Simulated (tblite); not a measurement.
# GFN2-xTB run of CH3O2Si (SMILES O=[C]O[SiH3])

What is the electronic atomisation energy of CH3O2Si at GFN2-xTB? 

The calculation is run with tblite 0.8.0.

20 further runs of the same task are left out: 20 set aside as unsound or not needed.

### Step 1. The molecule

CH3O2Si: 7 atoms, total charge 0, spin state doublet. SMILES: `O=[C]O[SiH3]`. The coordinates come from a GFN2-xTB relaxation.

Bond lengths: O1–C2 1.194 Å, C2–O3 1.276 Å, O3–Si4 1.694 Å, Si4–H5 1.453 Å, Si4–H6 1.457 Å, Si4–H7 1.457 Å. Angles: O1–C2–O3 134.2°, C2–O3–Si4 134.4°, O3–Si4–H5 97.3°, O3–Si4–H6 107.8°, O3–Si4–H7 107.7°, H5–Si4–H6 115.1°, H5–Si4–H7 115.1°, H6–Si4–H7 112.3°.

### Step 2. Energy and forces at GFN2-xTB

calc.py reads:

```python
import json
import numpy as np
from ase import Atoms
from ase.units import Bohr
from tblite.ase import TBLite
from ase.units import Hartree
from ase.units import Debye

atoms = Atoms(["O", "C", "O", "Si", "H", "H", "H"], positions=Bohr * np.array([
    [0.749843, -3.796724, 2.429375],
    [2.093117, -2.109161, 1.768727],
    [1.755140, -0.090896, 0.494466],
    [-0.772161, 1.256706, -0.935603],
    [0.514610, 3.485713, -1.890161],
    [-2.670542, 1.744293, 0.997662],
    [-1.669989, -0.489930, -2.864485],
]))
start = atoms.get_positions()

atoms.calc = TBLite(
    method="GFN2-xTB",
    charge=0,
    multiplicity=2,
    accuracy=0.1,
    spin_polarization=1.0,
)
print(f"Potential energy: {atoms.get_potential_energy() / Hartree:.6f} Eh")
print(f"Dipole: {np.linalg.norm(atoms.get_dipole_moment()) / Debye:.4f} D")
print("Charges:", np.round(atoms.get_charges(), 4))
print("Forces (eV/angstrom):")
for a, F in zip(atoms, atoms.get_forces()):
    print(f"{a.symbol:<2} {F[0]:11.6f} {F[1]:11.6f} {F[2]:11.6f}")
json.dump(dict(energy=atoms.get_potential_energy(), forces=atoms.get_forces().tolist(), dipole=atoms.get_dipole_moment().tolist(), charges=atoms.get_charges().tolist(),
               symbols=atoms.get_chemical_symbols(), start=start.tolist(), final=atoms.positions.tolist()), open("results.json", "w"))
```

Launch:

```console
$ python calc.py
```

What it wrote:

```text
------------------------------------------------------------
  cycle        total energy    energy error   density error
------------------------------------------------------------
      1     -13.27442700656  -1.3374512E+01   2.8512772E-01
      2     -13.50655247580  -2.3212547E-01   1.3375310E-01
      3     -13.50772103811  -1.1685623E-03   6.1322965E-02
      4     -13.51295542925  -5.2343911E-03   2.5613843E-02
      5     -13.51486317857  -1.9077493E-03   6.5815822E-03
      6     -13.51486322819  -4.9621779E-08   2.9249925E-03
      7     -13.51489781528  -3.4587084E-05   1.1177698E-03
      8     -13.51489937203  -1.5567507E-06   5.7144482E-04
      9     -13.51490055172  -1.1796907E-06   2.9569499E-04
     10     -13.51490110700  -5.5527873E-07   1.0407474E-04
     11     -13.51490114325  -3.6248444E-08   5.6943062E-05
     12     -13.51490116189  -1.8644544E-08   7.3692631E-06
     13     -13.51490116210  -2.0667201E-10   2.8395370E-06
     14     -13.51490116214  -4.5258020E-11   4.3412494E-07
------------------------------------------------------------

 total:                                   0.016 sec
Potential energy: -13.514901 Eh
Dipole: 2.9757 D
Charges: [-0.312   0.2759 -0.3096  0.5172 -0.057  -0.0573 -0.0573]
Forces (eV/angstrom):
O    -0.065183   -0.045915    0.010479
C     0.090543   -0.050868    0.053244
O    -0.088778    0.139949   -0.105656
Si    0.070741   -0.052744    0.053670
H    -0.000858    0.008743   -0.005948
H    -0.003156    0.001953   -0.000632
H    -0.003309   -0.001118   -0.005157
```

Run time: 0.3 s. Hardware: 1 thread of Intel Xeon at 2.70GHz, shared host.

### Step 3. The C atom: the energy at GFN2-xTB

calc.py reads:

```python
import json
import numpy as np
from ase import Atoms
from ase.units import Bohr
from tblite.ase import TBLite
from ase.units import Hartree
from ase.units import Debye

system = Atoms(["C"], positions=Bohr * np.array([
    [0.000000, 0.000000, 0.000000],
]))
start = system.get_positions()

system.calc = TBLite(
    method="GFN2-xTB",
    charge=0,
    multiplicity=3,
    accuracy=0.1,
    spin_polarization=1.0,
    verbosity=0,
)
print(f"Potential energy: {system.get_potential_energy() / Hartree:.6f} Eh")
print(f"Dipole: {np.linalg.norm(system.get_dipole_moment()) / Debye:.4f} D")
for a, q in zip(system, system.get_charges()):
    print(f"{a.symbol}{a.index + 1} {q:+.4f}")
json.dump(dict(energy=system.get_potential_energy(), forces=system.get_forces().tolist(), dipole=system.get_dipole_moment().tolist(), charges=system.get_charges().tolist(),
               symbols=system.get_chemical_symbols(), start=start.tolist(), final=system.positions.tolist()), open("results.json", "w"))
```

Run the same way, it converges to -1.83865 Eh (log not shown).

### Step 4. The H atom: a single-point energy at GFN2-xTB

calc.py reads:

```python
import json
import numpy as np
from tblite.interface import Calculator

symbols = ["H"]
numbers = np.array([1])
positions = np.array([  # bohr
    [0.000000, 0.000000, 0.000000],
])

tb = Calculator("GFN2-xTB", numbers, positions, charge=0, uhf=1)
tb.set("accuracy", 0.1)
tb.add("spin-polarization", 1.0)
res = tb.singlepoint()

print(f"Total energy: {res.get('energy') * 2625.4996:.8f} kJ/mol")
eps = np.atleast_2d(res.get("orbital-energies")) * 27.211386
occ = np.atleast_2d(res.get("orbital-occupations"))
filled = occ.sum(axis=0) if eps.shape[0] == 1 else occ[0]
homo = np.nonzero(filled > 0.5)[0].max()
print("  MO   occupation   energy/eV")
for i in range(max(0, homo - 4), min(eps.shape[1], homo + 5)):
    print(f"{i + 1:4d} {filled[i]:10.4f} {eps[0, i]:12.4f}")
mu = res.get("dipole") * 2.541746
print(f"|mu|: {np.linalg.norm(mu):.4f} D, components " + " ".join(f"{c:.4f}" for c in mu))
q = res.get("charges")
print("Charges:", " ".join(f"{s}{i + 1}={c:+.4f}" for i, (s, c) in enumerate(zip(symbols, q))))
out = {k: np.asarray(res.get(k)).tolist() for k in ("energy", "gradient", "charges", "dipole", "orbital-energies", "orbital-occupations")}
out.update(symbols=symbols, positions=(positions * 0.529177210903).tolist())
json.dump(out, open("results.json", "w"))
```

Run the same way, it converges to -0.42930 Eh (log not shown).

### Step 5. The O atom: the energy at GFN2-xTB

geom.xyz reads:

```xyz
1
start geometry
O      0.000000     0.000000     0.000000
```

run.py reads:

```python
# GFN2-xTB single point
import json
import numpy as np
from tblite.interface import Calculator
from tblite.interface import symbols_to_numbers

symbols = list(map(str, np.loadtxt("geom.xyz", skiprows=2, usecols=0, dtype=str, ndmin=1)))
numbers = np.array(symbols_to_numbers(symbols))
positions = np.loadtxt("geom.xyz", skiprows=2, usecols=(1, 2, 3), ndmin=2) / 0.5291772

calculator = Calculator("GFN2-xTB", numbers, positions, charge=0, uhf=2)
calculator.set("accuracy", 0.1)
calculator.add("spin-polarization", 1.0)
result = calculator.singlepoint()

print(f"E(total): {result.get('energy') * 627.5095:.8f} kcal/mol")
eps = np.atleast_2d(result.get("orbital-energies")) * 27.211386
occ = np.atleast_2d(result.get("orbital-occupations"))
filled = occ.sum(axis=0) if eps.shape[0] == 1 else occ[0]
homo = np.nonzero(filled > 0.5)[0].max()
print(f"HOMO {eps[0, homo]:.4f} eV")
if homo + 1 < eps.shape[1]:
    print(f"LUMO {eps[0, homo + 1]:.4f} eV, gap {eps[0, homo + 1] - eps[0, homo]:.4f} eV")
mu = result.get("dipole") * 2.541746
print(f"|mu|: {np.linalg.norm(mu):.4f} D, components " + " ".join(f"{c:.4f}" for c in mu))
q = result.get("charges")
print("Charges:", " ".join(f"{s}{i + 1}={c:+.4f}" for i, (s, c) in enumerate(zip(symbols, q))))
out = {k: np.asarray(result.get(k)).tolist() for k in ("energy", "gradient", "charges", "dipole", "orbital-energies", "orbital-occupations")}
out.update(symbols=symbols, positions=(positions * 0.529177210903).tolist())
json.dump(out, open("results.json", "w"))
```

Run the same way, it converges to -3.82331 Eh (log not shown).

### Step 6. The Si atom: a single-point energy at GFN2-xTB

job.py reads:

```python
import json
import numpy as np
from tblite.interface import Calculator
from tblite.interface import symbols_to_numbers

geometry = """
Si     0.000000     0.000000     0.000000
"""
lines = [l.split() for l in geometry.strip().splitlines()]
symbols = [l[0] for l in lines]
numbers = np.array(symbols_to_numbers(symbols))
positions = np.array([l[1:4] for l in lines], float) / 0.5291772

calc = Calculator("GFN2-xTB", numbers, positions, charge=0, uhf=2)
calc.set("verbosity", 0)
calc.set("accuracy", 0.1)
calc.add("spin-polarization", 1.0)
res = calc.singlepoint()

print(f"E(total): {res.get('energy'):.8f} Eh")
eps = np.atleast_2d(res.get("orbital-energies")) * 27.211386
occ = np.atleast_2d(res.get("orbital-occupations"))
filled = occ.sum(axis=0) if eps.shape[0] == 1 else occ[0]
homo = np.nonzero(filled > 0.5)[0].max()
print(f"HOMO {eps[0, homo]:.4f} eV")
if homo + 1 < eps.shape[1]:
    print(f"LUMO {eps[0, homo + 1]:.4f} eV, gap {eps[0, homo + 1] - eps[0, homo]:.4f} eV")
mu = res.get("dipole") * 2.541746
print(f"dipole: {np.linalg.norm(mu):.4f} D, components " + " ".join(f"{c:.4f}" for c in mu))
q = res.get("charges")
print("Charges:", " ".join(f"{s}{i + 1}={c:+.4f}" for i, (s, c) in enumerate(zip(symbols, q))))
out = {k: np.asarray(res.get(k)).tolist() for k in ("energy", "gradient", "charges", "dipole", "orbital-energies", "orbital-occupations")}
out.update(symbols=symbols, positions=(positions * 0.529177210903).tolist())
json.dump(out, open("results.json", "w"))
```

Run the same way, it converges to -1.59836 Eh (log not shown).

### Step 7. Summary of results

Level: GFN2-xTB.

| quantity | value |
| --- | --- |
| molecule: total energy | -13.51490 Eh |
| molecule: dipole moment | 2.98 D |
| molecule: largest force on an atom | 0.197 eV/Å |
| C atom: total energy | -1.83865 Eh |
| C atom: dipole moment | 0.00 D |
| C atom: largest force on an atom | 0.000 eV/Å |
| H atom: total energy | -0.42930 Eh |
| H atom: dipole moment | 0.00 D |
| H atom: HOMO energy (as the program lists it) | -12.66 eV |
| H atom: largest force on an atom | 0.000 eV/Å |
| O atom: total energy | -3.82331 Eh |
| O atom: dipole moment | 0.00 D |
| O atom: HOMO energy (as the program lists it) | -17.02 eV |
| O atom: largest force on an atom | 0.000 eV/Å |
| Si atom: total energy | -1.59836 Eh |
| Si atom: dipole moment | 0.00 D |
| Si atom: HOMO energy (as the program lists it) | -5.62 eV |
| Si atom: LUMO energy (as the program lists it) | 0.28 eV |
| Si atom: largest force on an atom | 0.000 eV/Å |
| electronic atomisation energy | 31.113 eV |

**Reading.** Taking the molecule apart into free atoms costs 31.11 eV (3002 kJ/mol), before zero-point energy and without spin-orbit coupling. Tight-binding and semi-empirical models aren't fitted to free atoms, so this value can be far from the true one.
